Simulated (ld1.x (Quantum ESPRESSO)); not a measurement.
# Fe: generating and testing a TM potential

Aim: build the potential from the settings below, then test how well it stands in for the atom: other configurations, scattering, ghost states and the plane-wave cutoff that it needs.

Program: ld1.x (Quantum ESPRESSO) 7.5. Reference atom: PBE, scalar-relativistic, spherical and spin-unpolarised. All values are calculated.

## Step 1: The design

The settings as typed:

* element: iron (Fe, Z = 26)
* type: norm-conserving Troullier–Martins (Kleinman–Bylander form)
* frozen core: [Ne] 3s2
* valence charge: 14
* reference configuration: 3p6 3d6 4s2 4p0
* partial waves: 4s (bound): rc 2.10 bohr; 3p (bound): rc 1.15 bohr; 3d (bound): rc 1.00 bohr
* local potential: all-electron potential smoothed inside 1.65 bohr (lloc = -1)
* core correction: Bessel-smoothed model core inside 0.65 bohr

## Step 2: Generation

Contents of Fe.in:

```
 &input
   title='Fe', zed=26., rel=1, dft='PBE', iswitch=3,
   config='[Ar] 3d6 4s2 4p0',
   nld=3, rlderiv=2.30, eminld=-6.0, emaxld=5.0, deld=0.02
 /
 &inputp
   pseudotype=2, tm=.true., lloc=-1, rcloc=1.65,
   nlcc=.true., new_core_ps=.true., rcore=0.65,
   file_pseudopw='Fe.UPF', file_wfcaegen='ae.wfc', file_wfcncgen='nc.wfc', file_beta='beta', file_chi='chi'
 /
3
4S  1  0   2.00   0.00  2.10  2.10  0.0
3P  2  1   6.00   0.00  1.15  1.15  0.0
3D  3  2   6.00   0.00  1.00  1.00  0.0
 &test
   configts(1)='3p6 3d6 4s2 4p0'
 /
```

Started as:

```bash
$ ld1.x < Fe.in > Fe.out
```

What the program wrote to Fe.out (without the banner and most projector matrices):

```text
     Program LD1 v.7.5
     --------------------------- All-electron run ----------------------------

     Fe
     scalar relativistic calculation

     atomic number is 26.00
     dft =PBE   lsd =0 sic =0 latt =0  beta=0.20 tr2=1.0E-14
     Exchange-correlation= PBE
                           (   1   4   3   4   0   0   0)
     mesh =1191 r(mesh) = 101.18024 a.u. xmin = -7.00 dx = 0.01250
     1 Ry =  13.60569312 eV, c = 137.03599908

     n l     nl                  e(Ry)          e(Ha)          e(eV)
     1 0     1S 1( 2.00)      -514.4115      -257.2057     -6998.9247
     2 0     2S 1( 2.00)       -60.2488       -30.1244      -819.7264
     2 1     2P 1( 6.00)       -51.3354       -25.6677      -698.4539
     3 0     3S 1( 2.00)        -6.9102        -3.4551       -94.0175
     3 1     3P 1( 6.00)        -4.4131        -2.2065       -60.0427
     3 2     3D 1( 6.00)        -0.5516        -0.2758        -7.5048
     4 0     4S 1( 2.00)        -0.3889        -0.1945        -5.2918
     4 1     4P 1( 0.00)        -0.0974        -0.0487        -1.3253

     final scf error:  5.6E-15 reached in  30 iterations

     Etot =   -2544.902313 Ry,   -1272.451157 Ha,  -34625.159902 eV

     Ekin =    2575.339029 Ry,    1287.669514 Ha,   35039.272513 eV
     Encl =   -6085.383349 Ry,   -3042.691675 Ha,  -82795.858387 eV
     Eh   =    1076.231767 Ry,     538.115884 Ha,   14642.879154 eV
     Exc  =    -111.089760 Ry,     -55.544880 Ha,   -1511.453182 eV

     normalization and overlap integrals

     s(1S/1S) =  1.000000  <r> =   0.0585  <r2> =    0.0046  r(max) =   0.0385
     s(2S/2S) =  1.000000  <r> =   0.2669  <r2> =    0.0841  r(max) =   0.2213
     s(2P/2P) =  1.000000  <r> =   0.2355  <r2> =    0.0682  r(max) =   0.1790
     s(3S/3S) =  1.000000  <r> =   0.8106  <r2> =    0.7587  r(max) =   0.6990
     s(3P/3P) =  1.000000  <r> =   0.8577  <r2> =    0.8683  r(max) =   0.7167
     s(3D/3D) =  1.000000  <r> =   1.1409  <r2> =    1.7649  r(max) =   0.7078
     s(4S/4S) =  1.000000  <r> =   2.9886  <r2> =   10.4166  r(max) =   2.4095
     s(4P/4P) =  1.000000  <r> =   4.4716  <r2> =   24.1571  r(max) =   3.3348

     ------------------------ End of All-electron run ------------------------

     --------------------- Generating NC pseudopotential ---------------------

      Generating local potential from pseudized AE potential:
      Matching radius rcloc =   1.6500

      Local pseudo, rcloc= 1.635 Estimated cut-off energy=     9.27 Ry

      Computing core charge for nlcc:

       r > 0.66 : true rho core
      Core charge pseudized with two Bessel functions
      Integrated core pseudo-charge :   2.99

      Wfc   4S  rcut= 2.100  Using Troullier-Martins method

      Wfc   3P  rcut= 1.152  Using Troullier-Martins method

      Wfc   3D  rcut= 0.992  Using Troullier-Martins method

     ------------------- End of pseudopotential generation -------------------

     [... the all-electron block is printed once more ...]


     Computing logarithmic derivative in   2.30637
     Computing logarithmic derivative in   2.30637
     Computing the partial wave expansion
     R is outside the sphere for l=    0 j= 0.00
     R is outside the sphere for l=    1 j= 0.00
     R is outside the sphere for l=    2 j= 0.00

     ---------------------- Testing the pseudopotential ----------------------

     Fe
     scalar relativistic calculation

     atomic number is 26.00   valence charge is 14.00
     dft =PBE   lsd =0 sic =0 latt =0  beta=0.20 tr2=1.0E-14
     mesh =1191 r(mesh) = 101.18024 xmin = -7.00 dx = 0.01250

     n l     nl             e AE (Ry)        e PS (Ry)    De AE-PS (Ry)
     2 1     3P   1( 6.00)       -4.41305       -4.41308        0.00003
     3 2     3D   1( 6.00)       -0.55159       -0.55158       -0.00001
     1 0     4S   1( 2.00)       -0.38894       -0.38894        0.00000
     3 1     4P   1( 0.00)       -0.09741       -0.09367       -0.00374

     eps = 5.9E-15  iter =  7

     Etot =   -2544.902313 Ry,   -1272.451157 Ha,  -34625.159902 eV
     Etotps =  -183.853328 Ry,     -91.926664 Ha,   -2501.451956 eV

     Ekin =     124.888951 Ry,      62.444475 Ha,    1699.200740 eV
     Encl =    -361.310638 Ry,    -180.655319 Ha,   -4915.881669 eV
     Ehrt =     153.440993 Ry,      76.720496 Ha,    2087.671063 eV
     Ecxc =     -28.721402 Ry,     -14.360701 Ha,    -390.774580 eV
     (Ecc =      -4.544130 Ry,      -2.272065 Ha,     -61.826033 eV)
     Epseu=     -72.151231 Ry,     -36.075616 Ha,    -981.667511 eV

     ---------------------- End of pseudopotential test ----------------------
```

Wall time 3.2 s (1 thread, shared host). This counts the later configuration tests of the new file too.

All-electron and pseudo partial waves u(r) = r·R(r), from the program's wave files:

```tsv
r (bohr)	4s AE	4s PS	3p AE	3p PS
0.105	0.0770	0.0123	-0.5547	0.0666
0.210	0.1525	0.0250	-0.4481	0.2501
0.315	0.0064	0.0389	0.0968	0.5054
0.420	-0.1570	0.0544	0.6194	0.7710
0.525	-0.2521	0.0721	0.9653	0.9877
0.630	-0.2700	0.0928	1.1312	1.1168
0.735	-0.2289	0.1171	1.1627	1.1503
0.840	-0.1515	0.1456	1.1097	1.1051
0.945	-0.0562	0.1788	1.0114	1.0107
1.050	0.0445	0.2169	0.8941	0.8941
1.155	0.1424	0.2597	0.7739	0.7739
1.260	0.2331	0.3065	0.6597	0.6597
1.365	0.3141	0.3557	0.5562	0.5562
1.470	0.3845	0.4054	0.4649	0.4649
1.575	0.4445	0.4533	0.3861	0.3861
1.680	0.4942	0.4973	0.3191	0.3191
1.785	0.5347	0.5354	0.2627	0.2627
1.890	0.5666	0.5667	0.2156	0.2156
1.995	0.5910	0.5910	0.1764	0.1764
2.100	0.6086	0.6086	0.1441	0.1441
2.205	0.6202	0.6202	0.1175	0.1175
2.310	0.6266	0.6266	0.0957	0.0957
2.415	0.6286	0.6286	0.0778	0.0778
2.520	0.6265	0.6265	0.0632	0.0632
2.625	0.6211	0.6211	0.0513	0.0513
2.730	0.6129	0.6129	0.0416	0.0416
```

[end of part 1 of 2]
